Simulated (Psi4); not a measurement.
**HF/3-21G run of BCl2F (dichlorofluoroborane)**

What is the vertical singlet–triplet gap of BCl2F (dichlorofluoroborane) at HF/3-21G? 

Program for the calculation: Psi4 1.11.

2 further runs of the same task are left out: 2 set aside as unsound or not needed.

## Step 1: Starting point

BCl2F has 4 atoms, charge 0, and is taken as a singlet. SMILES: `FB(Cl)Cl`. Geometry: relaxed at PBE0-D4/def2-TZVP.

Bond lengths: F1–B2 1.310 Å, B2–Cl3 1.739 Å, B2–Cl4 1.739 Å. Angles: F1–B2–Cl3 119.3°, F1–B2–Cl4 119.3°, Cl3–B2–Cl4 121.5°.

## Step 2: Energy and forces at HF/3-21G

Input file calc.inp:

```
memory 2.2 GB

molecule mol {
  0 1
  F      0.21612798    -2.20213565    -1.47623515
  B      0.01494773    -0.15233082    -0.10212080
  Cl    -2.92820622     0.70634183     1.07982730
  Cl     2.69713051     1.64810574     0.49852865
  units au
  symmetry c1
}

set reference rhf
set puream true
set e_convergence 1e-09
set d_convergence 1e-08
set scf_type pk

E, wfn = gradient('scf/3-21G', return_wfn=True)
oeprop(wfn, 'QUADRUPOLE', 'LOWDIN_CHARGES', 'WIBERG_LOWDIN_INDICES')
print_variables()
```

Run with:

```console
$ psi4 calc.inp calc.out -n 1
```

calc.out:

```text
[...]
  Running in c1 symmetry.
[...]
  Nuclear repulsion =  181.669072837694472
[...]
  Multiplicity = 1
[...]
  Nalpha       = 24
  Nbeta        = 24
[...]
    Number of basis functions: 44
[...]
   @RHF iter   1: -1038.11515264651734   -2.62643e-01   7.47278e-03 ADIIS/DIIS
[...]
   @RHF iter  11: -1038.17574034936683   -1.36424e-12   1.34446e-09 DIIS
[...]
    Orbital Energies [Eh]
    ---------------------
    Doubly Occupied:
       1A   -104.141322     2A   -104.141088     3A    -26.248628
       4A    -10.539547     5A    -10.538804     6A     -8.002314
       7A     -8.002188     8A     -7.998385     9A     -7.998365
      10A     -7.998043    11A     -7.997905    12A     -7.782967
      13A     -1.678368    14A     -1.190222    15A     -1.148307
      16A     -0.820152    17A     -0.747654    18A     -0.729857
      19A     -0.672933    20A     -0.566432    21A     -0.538301
      22A     -0.523929    23A     -0.496812    24A     -0.484628
[...]
  @RHF Final Energy: -1038.17574034936683
   => Energetics <=
    Nuclear Repulsion Energy =            181.6690728376944719
    One-Electron Energy =               -1797.7153243610450772
    Two-Electron Energy =                 577.8705111739836866
    Total Energy =                      -1038.1757403493668335
[...]
  -Total Gradient:
     Atom            X                  Y                   Z
    ------   -----------------  -----------------  -----------------
       1       -0.002204542056     0.022468333747     0.015062235483
       2        0.000856283408    -0.008723602608    -0.005848916906
       3        0.016922960731    -0.004151679935    -0.006285490051
       4       -0.015574702083    -0.009593051205    -0.002927828526
[...]
 Multipole Moments:
 ------------------------------------------------------------------------------------
     Multipole            Electronic (a.u.)      Nuclear  (a.u.)        Total (a.u.)
 ------------------------------------------------------------------------------------
 L = 1.  Multiply by 2.5417464519 to convert [e a0] to [Debye]
 Dipole X            :          0.0867230           -0.0786930            0.0080300
 Dipole Y            :         -0.8836611            0.8018151           -0.0818459
 Dipole Z            :         -0.5923874            0.5375133           -0.0548741
 Magnitude           :                                                    0.0988656
 L = 2.  Multiply by 1.3450342976 to convert [e a0^2] to [Debye ang]
 Quadrupole XX       :       -299.6196855          269.7771525          -29.8425329
 Quadrupole XY       :        -37.3297048           36.8832106           -0.4464941
[...]
```

Wall time 1.5 s (1 thread of Intel Xeon 6975P-C (Granite Rapids), shared host); peak memory 0.18 GiB.

## Step 3: The triplet, same level

Input file bcl2f.in:

```
memory 2200 mb

molecule geom {
  0 3
  F      0.21612798    -2.20213565    -1.47623515
  B      0.01494773    -0.15233082    -0.10212080
  Cl    -2.92820622     0.70634183     1.07982730
  Cl     2.69713051     1.64810574     0.49852865
  units bohr
  symmetry c1
  no_reorient
  no_com
}

set {
  reference uhf
  puream true
  e_convergence 1e-09
  d_convergence 1e-08
  scf_type pk
  maxiter 100
}

result, w = gradient('scf/3-21G', return_wfn=True)
oeprop(w, 'QUADRUPOLE', 'WIBERG_LOWDIN_INDICES', 'MAYER_INDICES', title='SCF')
```

Run with:

```console
$ psi4 -n 1 bcl2f.in bcl2f.out
```

bcl2f.out, cut to the lines that bear on the results:

```text
[...]
  Running in c1 symmetry.
[...]
  Nuclear repulsion =  181.669072837694472
[...]
  Multiplicity = 3
[...]
  Nalpha       = 25
  Nbeta        = 23
[...]
    Number of basis functions: 44
[...]
   @UHF iter   1: -1037.85404022815624   -1.53040e-03   6.58951e-03 DIIS/ADIIS
[...]
   @UHF iter  17: -1037.90068611884044    1.00044e-11   4.98131e-09 DIIS
[...]
   @S^2 Observed:                2.024040286E+00
[...]
  @UHF Final Energy: -1037.90068611884044
   => Energetics <=
    Nuclear Repulsion Energy =            181.6690728376944719
    One-Electron Energy =               -1797.4296191080256904
    Two-Electron Energy =                 577.8598601514906932
    Total Energy =                      -1037.9006861188404400
  UHF NO Occupations:
  HONO-2 :   23  A 1.9916193
  HONO-1 :   24  A 1.0000000
[...]
  -Total Gradient:
     Atom            X                  Y                   Z
    ------   -----------------  -----------------  -----------------
       1       -0.007430212378     0.075709612338     0.050751356622
       2       -0.000042783659     0.000444392270     0.000302460765
       3        0.044853619711    -0.031193035014    -0.029775546803
       4       -0.037380623681    -0.044960969585    -0.021278270592
[...]
 Multipole Moments:
 ------------------------------------------------------------------------------------
     Multipole            Electronic (a.u.)      Nuclear  (a.u.)        Total (a.u.)
 ------------------------------------------------------------------------------------
 L = 1.  Multiply by 2.5417464519 to convert [e a0] to [Debye]
 Dipole X            :          1.8422407           -1.9083966           -0.0661559
 Dipole Y            :        -18.7707336           19.4447337            0.6740002
 Dipole Z            :        -12.5834804           13.0353308            0.4518504
 Magnitude           :                                                    0.8141386
 L = 2.  Multiply by 1.3450342976 to convert [e a0^2] to [Debye ang]
 Quadrupole XX       :       -294.7812708          269.8528980          -24.9283727
 Quadrupole XY       :        -35.6396428           36.1114363            0.4717935
[...]
```

Run time: 1.5 s. Hardware: 1 thread of Intel Xeon 6975P-C (Granite Rapids), shared host; peak memory 0.19 GiB.

## Step 4: Outcome

At HF/3-21G:

| quantity | value |
| --- | --- |
| singlet: total energy | -1038.17574 Eh |
| singlet: dipole moment | 0.25 D |
| singlet: HOMO energy | -13.19 eV |
| singlet: LUMO energy | 2.65 eV |
| singlet: HOMO–LUMO gap | 15.84 eV |
| singlet: largest force on an atom | 1.396 eV/Å |
| triplet: total energy | -1037.90069 Eh |
| triplet: dipole moment | 2.07 D |
| triplet: HOMO energy (highest over α and β) | -5.92 eV |
| triplet: LUMO energy (lowest over α and β) | -5.03 eV |
| triplet: ⟨S²⟩ | 2.024 |
| triplet: largest force on an atom | 4.702 eV/Å |
| vertical energy of the triplet above the singlet | 7.485 eV |

At this shape the triplet lies 7.48 eV (173 kcal/mol) above the singlet. The largest force (singlet) is 1.40 eV/Å: the shape isn't a stationary point for this species at this level.
